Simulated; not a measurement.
# Te3F2: one candidate structure, part 3 of 4

Where does Te3F2 go from the start given, anti-corundum type (R-3c, No. 167)?

DFT PBE, scalar-relativistic, plane waves, PAW.

**4. Relaxing cell and atoms**

Contents of input.yaml:

```yaml
crystal:
  lattice:
    - [3.3153405294, 1.9141127471, 6.3303579088]
    - [-3.3153405294, 1.9141127471, 6.3303579088]
    - [0.0, -3.8282254943, 6.3303579088]
  atoms:
    - { symbol: Te, position: [0.4948674688, 0.0051325312, 0.25] }
    - { symbol: Te, position: [0.25, 0.4948674688, 0.0051325312] }
    - { symbol: Te, position: [0.0051325312, 0.25, 0.4948674688] }
    - { symbol: Te, position: [0.5051325312, 0.9948674688, 0.75] }
    - { symbol: Te, position: [0.75, 0.5051325312, 0.9948674688] }
    - { symbol: Te, position: [0.9948674688, 0.75, 0.5051325312] }
    - { symbol: F, position: [0.4169878864, 0.4169878864, 0.4169878864] }
    - { symbol: F, position: [0.0830121136, 0.0830121136, 0.0830121136] }
    - { symbol: F, position: [0.5830121136, 0.5830121136, 0.5830121136] }
    - { symbol: F, position: [0.9169878864, 0.9169878864, 0.9169878864] }
basis:
  ecutwfc: 420
kpoints:
  mp_grid: { grid: [6, 6, 6] }
hamiltonian:
  xc: pbe
scf:
  occupations: { method: gaussian, width: 0.01 }
output:
  forces: true
  stress: true
  eigenvalues: true
relax:
  adjacent_minimum: "off"
  f_tol: 0.01
  max_steps: 80
  cell: { stress_tol: 0.05 }
```

The run is started by

```
$ dft run input.yaml --threads 1 --pin off --max-ram 2560MiB --backend cpu --events-out ev --progress --plain --runs-dir out
```

Log:

```text
Warning: RAYON_NUM_THREADS=1 ignored (pool sized by the plan → 1); use --threads N
Engine: dft, x86_64-unknown-linux-gnu
Pseudopotentials: kind: paw
Pseudopotential: Te, paw, valence charge 16, recommended cutoff 420 eV (normal), Te.paw
Pseudopotential: F, paw, valence charge 7, recommended cutoff 420 eV (normal), F.paw
Functional definition: PBE
  parameter kappa = 0.804
  parameter beta = 0.06672455060314922
  exchange = pbe_x(kappa = kappa, mu = beta*pi^2/3)
  correlation = pbe_c(beta = beta)
Crystal: 10 atoms, lattice volume = 241.032 Å³
Basis set: ecut = 420 eV, 4707 PW (Γ), exchange–correlation on 100×100×100 points (8 copies of the dense FFT grid, shifted against one another)
Bands: 75, of which v1, the nominal top of the filled ones, is band 62 counted from 1 (61 counted from 0)
Symmetry: 12 space group operations
Space group: R-3c (ITA 167), of the structure as read, at distance tolerance 6.2e-5 Å
k-points: 32 of 216
Non-local potential: Te, projectors of the file, l = 0: 2, l = 1: 2, l = 2: 2, l = 3: 2
Non-local potential: F, projectors of the file, l = 0: 2, l = 1: 2, l = 2: 1
PAW form: soft (Blöchl's): semilocal exchange-correlation on the pseudo side does not see the compensation charge
PAW one-centre angular grid: Te, 590 points (default); XC on 64 Gauss nodes
PAW one-centre angular grid: F, 110 points (default); XC on 64 Gauss nodes
Initial density: superposition of atomic densities (neutral atoms: chi_scale 0, normalization atom), corrected by the library's trained network
Initial wavefunctions: pseudopotential atomic-orbital guess
Functional: x = pbe(κ = 0.804, μ = 0.2195149727645171), c = pbe(β = 0.06672455060314922)
SCF iter   1: F=—  HF=-45109.065248 eV  |F-HF|=—  |Δ(HF+E_count)|=         —  Δρ=4.73e-3  dr2=6.88e-2  ethr=1.77e-3  ⟨swp⟩=6.9  Hψ=9671  notcnv=0  defer=23
preconditioner: auto → LDOS  [insulator: Δε(μ)=0.020 eV  Ē_g=8.521 eV  σ=0.010 eV  W_gap=0.64  n_scr=58 (ndim 8)  ℏωp=17.9 eV  f_vac=0.039  D(μ)=3.27/eV (n_scr^D=14)  ε∞_Penn≈5.4  β→1.0]
SCF iter   2: F=—  HF=-45109.046359 eV  |F-HF|=—  |Δ(HF+E_count)|=   1.89e-2  Δρ=3.04e-3  dr2=1.94e-2  ethr=5.55e-5  ⟨swp⟩=3.3  Hψ=4940  notcnv=0  defer=160
SCF iter   3: F=—  HF=-45109.044241 eV  |F-HF|=—  |Δ(HF+E_count)|=   2.12e-3  Δρ=2.65e-3  dr2=1.19e-2  ethr=1.56e-5  ⟨swp⟩=2.7  Hψ=3582  notcnv=0  defer=160
SCF iter   4: F=—  HF=-45109.041814 eV  |F-HF|=—  |Δ(HF+E_count)|=   2.43e-3  Δρ=6.22e-4  dr2=6.73e-4  ethr=9.58e-6  ⟨swp⟩=2.0  Hψ=3095  notcnv=0  defer=160
SCF iter   5: F=—  HF=-45109.041700 eV  |F-HF|=—  |Δ(HF+E_count)|=   1.14e-4  Δρ=1.28e-4  dr2=2.62e-5  ethr=5.43e-7  ⟨swp⟩=2.0  Hψ=2888  notcnv=0  defer=160
SCF iter   6: F=—  HF=-45109.041626 eV  |F-HF|=—  |Δ(HF+E_count)|=   7.41e-5  Δρ=1.35e-5  dr2=2.96e-7  ethr=2.11e-8  ⟨swp⟩=2.0  Hψ=3035  notcnv=0  defer=160
SCF iter   7: F=-45109.041626 eV  HF=-45109.041626 eV  |F-HF|=2.68e-8  |Δ(HF+E_count)|=   8.34e-9  Δρ=3.28e-6  dr2=2.93e-8  ethr=8.06e-11  ⟨swp⟩=10.9  Hψ=11149  notcnv=0
SCF 1 converged in 7 iterations: F = -45109.041626 eV  dr2 = 2.93e-8
relax step   1: F+E_penalty+E_count = -45109.04162612 eV  Δ(F+E_penalty+E_count) = +0.000e0 eV  max|allowed force component| = 5.587e-2 eV/Å  Δτ_max = 0.0000 Å  P = -0.116 GPa  Ω = 241.032 Å³  (7 SCF iters, dr2 threshold 1.00e-7 eV, accepted)
Crystal: 10 atoms, lattice volume = 239.221 Å³
Basis set: ecut = 420 eV, 4665 PW (Γ), exchange–correlation on 100×100×100 points (8 copies of the dense FFT grid, shifted against one another)
Initial density: handed on by an earlier stage of this run
Initial wavefunctions: those handed on with the density
iter 1 solved again at ethr=1.44e-5 eV; its pass at ethr=3.10e-3 eV (dr2=1.78e-2 eV) is discarded
SCF iter   1: F=—  HF=-45109.049904 eV  |F-HF|=—  |Δ(HF+E_count)|=         —  Δρ=3.18e-3  dr2=1.88e-2  ethr=1.44e-5  ⟨swp⟩=3.9  Hψ=10335  notcnv=0
preconditioner: auto → LDOS  [insulator: Δε(μ)=0.017 eV  Ē_g=8.490 eV  σ=0.010 eV  W_gap=0.75  n_scr=58 (ndim 8)  ℏωp=18.0 eV  f_vac=0.030  D(μ)=4.40/eV (n_scr^D=20)  ε∞_Penn≈5.5  β→1.0]
SCF iter   2: F=—  HF=-45109.048248 eV  |F-HF|=—  |Δ(HF+E_count)|=   1.66e-3  Δρ=3.38e-3  dr2=1.97e-2  ethr=1.44e-5  ⟨swp⟩=3.1  Hψ=4191  notcnv=0
SCF iter   3: F=—  HF=-45109.043693 eV  |F-HF|=—  |Δ(HF+E_count)|=   4.55e-3  Δρ=9.06e-4  dr2=1.33e-3  ethr=1.44e-5  ⟨swp⟩=2.2  Hψ=3849  notcnv=0
SCF iter   4: F=—  HF=-45109.043408 eV  |F-HF|=—  |Δ(HF+E_count)|=   2.85e-4  Δρ=1.03e-4  dr2=1.31e-5  ethr=1.08e-6  ⟨swp⟩=2.0  Hψ=3707  notcnv=0
SCF iter   5: F=—  HF=-45109.043336 eV  |F-HF|=—  |Δ(HF+E_count)|=   7.19e-5  Δρ=1.53e-5  dr2=4.04e-7  ethr=1.06e-8  ⟨swp⟩=2.0  Hψ=3100  notcnv=0
SCF iter   6: F=-45109.043337 eV  HF=-45109.043337 eV  |F-HF|=1.01e-7  |Δ(HF+E_count)|=   3.66e-7  Δρ=6.77e-6  dr2=1.40e-7  ethr=1.57e-10  ⟨swp⟩=6.2  Hψ=9858  notcnv=0
SCF 2 converged in 6 iterations: F = -45109.043337 eV  dr2 = 1.40e-7
relax step   2: F+E_penalty+E_count = -45109.04333659 eV  Δ(F+E_penalty+E_count) = -1.710e-3 eV  max|allowed force component| = 1.158e-1 eV/Å  Δτ_max = 0.0184 Å  P = -0.151 GPa  Ω = 239.221 Å³  energy of the carried Pulay correction = +2.486e-3 eV  (6 SCF iters, dr2 threshold 1.95e-7 eV, rejected (line search))
Crystal: 10 atoms, lattice volume = 239.891 Å³
Basis set: ecut = 420 eV, 4701 PW (Γ), exchange–correlation on 100×100×100 points (8 copies of the dense FFT grid, shifted against one another)
iter 1 solved again at ethr=4.86e-6 eV; its pass at ethr=3.10e-3 eV (dr2=6.03e-3 eV) is discarded
SCF iter   1: F=—  HF=-45109.047230 eV  |F-HF|=—  |Δ(HF+E_count)|=         —  Δρ=2.03e-3  dr2=6.40e-3  ethr=4.86e-6  ⟨swp⟩=3.4  Hψ=9221  notcnv=0
preconditioner: auto → LDOS  [insulator: Δε(μ)=0.019 eV  Ē_g=8.522 eV  σ=0.010 eV  W_gap=0.81  n_scr=58 (ndim 8)  ℏωp=17.9 eV  f_vac=0.035  D(μ)=3.39/eV (n_scr^D=14)  ε∞_Penn≈5.4  β→1.0]
SCF iter   2: F=—  HF=-45109.045778 eV  |F-HF|=—  |Δ(HF+E_count)|=   1.45e-3  Δρ=1.50e-3  dr2=3.66e-3  ethr=4.86e-6  ⟨swp⟩=2.7  Hψ=3871  notcnv=0
SCF iter   3: F=—  HF=-45109.044808 eV  |F-HF|=—  |Δ(HF+E_count)|=   9.70e-4  Δρ=5.77e-4  dr2=5.51e-4  ethr=2.95e-6  ⟨swp⟩=2.1  Hψ=3830  notcnv=0
SCF iter   4: F=—  HF=-45109.044682 eV  |F-HF|=—  |Δ(HF+E_count)|=   1.26e-4  Δρ=6.62e-5  dr2=4.70e-6  ethr=4.45e-7  ⟨swp⟩=2.0  Hψ=3396  notcnv=0
SCF iter   5: F=—  HF=-45109.044609 eV  |F-HF|=—  |Δ(HF+E_count)|=   7.37e-5  Δρ=1.53e-5  dr2=6.23e-7  ethr=3.79e-9  ⟨swp⟩=3.0  Hψ=4447  notcnv=0
SCF iter   6: F=—  HF=-45109.044609 eV  |F-HF|=—  |Δ(HF+E_count)|=   4.37e-8  Δρ=4.52e-6  dr2=4.35e-8  ethr=5.02e-10  ⟨swp⟩=2.0  Hψ=4385  notcnv=0
SCF iter   7: F=—  HF=-45109.044609 eV  |F-HF|=—  |Δ(HF+E_count)|=   2.60e-8  Δρ=1.02e-6  dr2=1.80e-9  ethr=3.51e-11  ⟨swp⟩=3.0  Hψ=4334  notcnv=0
SCF iter   8: F=-45109.044609 eV  HF=-45109.044609 eV  |F-HF|=1.31e-10  |Δ(HF+E_count)|=   2.24e-9  Δρ=2.40e-7  dr2=8.94e-11  ethr=1.00e-12  ⟨swp⟩=3.3  Hψ=9843  notcnv=0
the search or the solves at the SCF's close seem to have found levels that the self-consistency loop had missed (the run counts 1). By its estimate they hold under 1e-12 electrons; where the run keeps them, the occupations were computed again with them
SCF 3 converged in 8 iterations: F = -45109.044609 eV  dr2 = 8.94e-11
relax step   3: F+E_penalty+E_count = -45109.04460861 eV  Δ(F+E_penalty+E_count) = -2.982e-3 eV  max|allowed force component| = 7.089e-3 eV/Å  Δτ_max = 0.0053 Å  P = -0.007 GPa  Ω = 239.891 Å³  energy of the carried Pulay correction = +1.564e-3 eV  (8 SCF iters, accepted)
Initial wavefunctions: pseudopotential atomic-orbital guess (no wavefunctions were taken with the density)
iter 1 solved again at ethr=4.69e-7 eV; its pass at ethr=3.10e-3 eV (dr2=5.81e-4 eV) is discarded
SCF iter   1: F=—  HF=-45109.043199 eV  |F-HF|=—  |Δ(HF+E_count)|=         —  Δρ=3.03e-5  dr2=3.66e-7  ethr=4.69e-7  ⟨swp⟩=4.2  Hψ=15844  notcnv=0
eigensolver tolerance schedule: the retry pair's looser diagonalisation over-reported the residual by 1586.83 of it (diagonalisation noise at 0.32 of the residual, at the tolerance the schedule requests for it); recorded, not acted on — ethr = c·dr2/N_el stays at c = 1.0e-1
preconditioner: auto → LDOS  [insulator: Δε(μ)=0.021 eV  Ē_g=8.512 eV  σ=0.010 eV  W_gap=0.85  n_scr=58 (ndim 8)  ℏωp=17.9 eV  f_vac=0.035  D(μ)=3.05/eV (n_scr^D=14)  ε∞_Penn≈5.4  β→1.0]
SCF iter   2: F=—  HF=-45109.043124 eV  |F-HF|=—  |Δ(HF+E_count)|=   7.49e-5  Δρ=2.80e-5  dr2=1.18e-6  ethr=2.95e-10  ⟨swp⟩=3.0  Hψ=5167  notcnv=0
SCF iter   3: F=—  HF=-45109.043124 eV  |F-HF|=—  |Δ(HF+E_count)|=   2.40e-7  Δρ=9.96e-6  dr2=1.97e-7  ethr=2.95e-10  ⟨swp⟩=2.0  Hψ=3425  notcnv=0
SCF iter   4: F=—  HF=-45109.043124 eV  |F-HF|=—  |Δ(HF+E_count)|=   4.09e-8  Δρ=1.53e-6  dr2=6.28e-9  ethr=1.59e-10  ⟨swp⟩=2.0  Hψ=3050  notcnv=0
SCF iter   5: F=—  HF=-45109.043124 eV  |F-HF|=—  |Δ(HF+E_count)|=   1.78e-9  Δρ=3.24e-7  dr2=2.57e-10  ethr=5.06e-12  ⟨swp⟩=2.0  Hψ=4385  notcnv=0
SCF iter   6: F=-45109.043124 eV  HF=-45109.043124 eV  |F-HF|=0.00e0  |Δ(HF+E_count)|=  2.91e-11  Δρ=6.03e-8  dr2=6.70e-12  ethr=1.00e-12  ⟨swp⟩=5.0  Hψ=7888  notcnv=0
SCF 4 converged in 6 iterations: F = -45109.043124 eV  dr2 = 6.70e-12
relax step   4: F+E_penalty+E_count = -45109.04312405 eV  Δ(F+E_penalty+E_count) = +1.485e-3 eV  max|allowed force component| = 7.111e-3 eV/Å  Δτ_max = 0.0000 Å  P = -0.019 GPa  Ω = 239.891 Å³  stress off target by 4.14e-2 GPa  SCF on the basis re-selected at this cell (its energy is not comparable with the rows above)  (6 SCF iters)
basis re-selected at this cell: Δ(F+E_penalty+E_count) = +1.485e-3 eV, ΔP = -0.012 GPa vs the last step (what re-selecting the basis moved, of the pressure what is left beyond the Pulay correction that the steps carried, after the strain that the cell walked since its last selection, with what the two solves' SCF thresholds leave and, on support functions, any second-order correction that the steps lacked; it is no measure of the basis error at this ecutwfc). This SCF's stress stands 4.14e-2 GPa from its target on what of the cell is left free (relax.cell.stress_tol is 5.00e-2 GPa) and its largest allowed force component is 7.11e-3 eV/Å (relax.f_tol is 1.00e-2 eV/Å): within both
SCF converged after 6 iterations
Free energy (F): -45109.043124 eV
Harris-Foulkes:  -45109.043124 eV  (|F-HF|=0.00e0)
Internal energy: -45109.042972 eV  (E = F + TS)
E sigma→0 (E₀):  -45109.043048 eV
Entropy (-TS):   -0.000152 eV (-0.015 meV/atom)
Fermi energy:    7.290963 eV
--- Per-component energies (eV) ---
  E_band       = -1751.013498
  E_kinetic    = 1898.286261
  E_local      = -9765.586379  (includes V_loc(G=0)·N_el)
  E_nonlocal   = -1571.061546
  E_hartree    = 5624.658279
  E_xc         = -1060.654421
  E_vxc        = -1027.513361  (∫ρ·V_xc dr)
  E_paw        = -28769.765509  (= ΣΔE_a)
  E_vpaw       = -2534.462541  (= ΣTr[D̂ρ^β])
  E_aug_tail   = 0.007308  (compensation charges beyond the density's cutoff)
  E_ewald      = -11464.926964
  E_smearing   = -0.000152  (= −TS)
  E_closure    = 0.000000  (closes the sum)
  Σ components = -45109.043124   (vs F -45109.043124, Δ=0.00e0)
--- Forces (eV/Å), atoms counted from 1 ---
  atom   1  Te     0.00695890    -0.00000000     0.00000000
  atom   2  Te    -0.00347945     0.00602659     0.00000000
  atom   3  Te    -0.00347945    -0.00602659    -0.00000000
  atom   4  Te    -0.00695890    -0.00000000    -0.00000000
  atom   5  Te     0.00347945    -0.00602659    -0.00000000
  atom   6  Te     0.00347945     0.00602659     0.00000000
  atom   7  F     -0.00000000    -0.00000000     0.00711064
  atom   8  F     -0.00000000     0.00000000    -0.00711064
  atom   9  F      0.00000000     0.00000000    -0.00711064
  atom  10  F      0.00000000    -0.00000000     0.00711064
  max |Σ_I F_I| component: 1.73e-18 eV/Å
--- Stress (GPa, compression-positive) ---
       -0.008093      -0.000000       0.000000
       -0.000000      -0.008093       0.000000
        0.000000       0.000000      -0.041386
  P = ⅓ Tr σ = -0.0192 GPa (-0.192 kbar)
--- Band table (eV; the first three rows and the last of 32) ---
  k-point 0: bands = ["-29.9419", "-29.9398", "-29.9182", "-29.9182", "-29.9179", "-29.9179", "-29.8473", "-29.8473", "-29.8463", "-29.8463", "-29.8425", "-29.8391", "-29.7992", "-29.7992", "-29.7990", "-29.7990", "-29.7914", "-29.7897", "-29.7822", "-29.7818", "-29.7801", "-29.7801", "-29.7742", "-29.7742", "-29.7695", "-29.7665", "-29.7430", "-29.7430", "-29.7430", "-29.7430", "-14.4522", "-14.3877", "-14.3709", "-14.3281", "-5.7141", "-5.0308", "-2.9189", "-2.9189", "-2.4937", "-2.4937", "2.1923", "2.1923", "2.2090", "2.2315", "2.2315", "3.6649", "3.8471", "3.9729", "3.9729", "4.1674", "4.1674", "4.2848", "4.4740", "4.7473", "5.2682", "5.8471", "5.8471", "6.4178", "6.4178", "6.4530", "7.3096", "7.3096", "8.1153", "8.1153", "8.6502", "9.5811", "10.2206", "10.2206", "10.7602", "10.7602", "13.8554", "13.8554", "13.9696", "14.1337", "14.4738"]
  k-point 1: bands = ["-29.9419", "-29.9401", "-29.9184", "-29.9183", "-29.9179", "-29.9178", "-29.8473", "-29.8472", "-29.8464", "-29.8463", "-29.8423", "-29.8393", "-29.7996", "-29.7995", "-29.7986", "-29.7986", "-29.7911", "-29.7896", "-29.7819", "-29.7816", "-29.7798", "-29.7798", "-29.7746", "-29.7746", "-29.7692", "-29.7666", "-29.7432", "-29.7432", "-29.7430", "-29.7429", "-14.4463", "-14.3864", "-14.3735", "-14.3323", "-5.6972", "-5.1175", "-2.9010", "-2.8465", "-2.5307", "-2.4752", "2.2665", "2.2907", "2.3610", "2.4032", "2.4563", "3.0583", "3.1945", "3.9307", "4.0927", "4.1262", "4.4085", "4.5163", "4.8368", "5.0493", "5.1923", "5.4529", "5.8736", "6.1200", "6.3679", "6.6994", "7.0109", "7.1880", "7.9505", "7.9969", "9.0836", "9.6644", "10.0066", "10.3959", "10.4667", "10.8051", "13.6989", "13.8303", "14.0913", "14.2264", "14.3474"]
  k-point 2: bands = ["-29.9418", "-29.9408", "-29.9187", "-29.9187", "-29.9178", "-29.9177", "-29.8473", "-29.8471", "-29.8464", "-29.8463", "-29.8416", "-29.8399", "-29.7999", "-29.7999", "-29.7982", "-29.7982", "-29.7904", "-29.7895", "-29.7813", "-29.7812", "-29.7793", "-29.7793", "-29.7755", "-29.7754", "-29.7685", "-29.7671", "-29.7435", "-29.7434", "-29.7430", "-29.7430", "-14.4309", "-14.3932", "-14.3702", "-14.3433", "-5.6340", "-5.3117", "-2.8439", "-2.6791", "-2.6283", "-2.4588", "2.2804", "2.4627", "2.6995", "2.7283", "2.7947", "2.9037", "2.9439", "3.7904", "3.8126", "3.9737", "4.3115", "4.4382", "4.8525", "4.9319", "5.5797", "5.6857", "5.7205", "5.9588", "6.2170", "6.3352", "6.9716", "7.2820", "7.5477", "7.8782", "9.2133", "9.4535", "10.1295", "10.2973", "10.7346", "10.8783", "13.5426", "13.6789", "13.7759", "14.0694", "14.3049"]
  k-point 31: bands = ["-29.9408", "-29.9408", "-29.9180", "-29.9180", "-29.9180", "-29.9180", "-29.8467", "-29.8467", "-29.8467", "-29.8467", "-29.8408", "-29.8408", "-29.7989", "-29.7989", "-29.7989", "-29.7989", "-29.7904", "-29.7904", "-29.7820", "-29.7820", "-29.7773", "-29.7773", "-29.7773", "-29.7773", "-29.7681", "-29.7681", "-29.7431", "-29.7431", "-29.7431", "-29.7431", "-14.4245", "-14.4245", "-14.3450", "-14.3450", "-5.4052", "-5.4052", "-2.7307", "-2.7307", "-2.7307", "-2.7307", "2.3273", "2.3273", "2.3273", "2.3273", "3.2539", "3.2539", "4.0201", "4.0201", "4.0749", "4.0749", "4.0749", "4.0749", "4.2710", "4.2710", "5.8958", "5.8958", "6.4903", "6.4903", "6.4903", "6.4903", "6.9020", "6.9020", "6.9020", "6.9020", "8.9397", "8.9397", "10.4401", "10.4401", "10.4401", "10.4401", "13.8109", "13.8109", "15.0184", "15.0184", "15.1531"]
--- Relaxed structure (3 steps of the walk, 2 accepted, 1 SCFs on fresh bases) ---
  F+E_penalty+E_count = -45109.04312405 eV   max|allowed force component| = 7.111e-3 eV/Å   (the final SCF, on the basis selected at the relaxed cell)
  cell:  # Å, volume = 239.8912 Å³
    - [3.311390213948472, 1.9118320313984156, 6.31542944253175]
    - [-3.311390213948472, 1.9118320313984156, 6.31542944253175]
    - [8.659449200516736e-35, -3.823664062846713, 6.315429442516649]
  atoms:
    - { symbol: Te, position: [0.49546524321930496, 0.0045347567806950095, 0.25000000000000006] }
    - { symbol: Te, position: [0.25, 0.49546524321930496, 0.004534756780695148] }
    - { symbol: Te, position: [0.004534756780695093, 0.25000000000000006, 0.4954652432193049] }
    - { symbol: Te, position: [0.504534756780695, 0.995465243219305, 0.75] }
    - { symbol: Te, position: [0.75, 0.504534756780695, 0.995465243219305] }
    - { symbol: Te, position: [0.9954652432193049, 0.7499999999999999, 0.504534756780695] }
    - { symbol: F, position: [0.4172678203989726, 0.4172678203989726, 0.4172678203989726] }
    - { symbol: F, position: [0.08273217960102737, 0.08273217960102737, 0.08273217960102738] }
    - { symbol: F, position: [0.5827321796010274, 0.5827321796010274, 0.5827321796010273] }
    - { symbol: F, position: [0.9172678203989726, 0.9172678203989726, 0.9172678203989726] }
```

It took 79 s on 1 thread of Intel Xeon 6975P-C (Granite Rapids), shared host; peak memory 0.78 GiB.

The steps of the relaxation:

| step | E - E(step 1) (eV/cell) | largest force component (eV/Å) | pressure (GPa) | volume (Å³) |
| --- | --- | --- | --- | --- |
| 1 | 0.0000 | 0.0559 | -0.12 | 241.03 |
| 2 | -0.0017 | 0.1158 | -0.15 | 239.22 |
| 3 | -0.0030 | 0.0071 | -0.01 | 239.89 |
| 4 | -0.0015 | 0.0071 | -0.02 | 239.89 |

Step 1 is the start. Step 4 repeats the geometry before it on a plane-wave basis chosen anew for that cell, so its energy need not be comparable with the rows above. Step 2 was tried and not accepted.

Lengths and angles in the start's conventional setting:

|  | before | after | change |
| --- | --- | --- | --- |
| a (Å) | 6.631 | 6.623 | -0.1 % |
| b (Å) | 6.631 | 6.623 | -0.1 % |
| c (Å) | 18.991 | 18.946 | -0.2 % |
| volume (Å³/atom) | 24.10 | 23.99 | -0.5 % |
| shortest distance (Å) | 2.555 | 2.549 | -0.2 % |
| space group (0.01 Å) | R-3c | R-3c | same |

The run keeps the 12 symmetry operations of the start, so it could not have lowered the symmetry.

(Continued in part 4 of 4.)
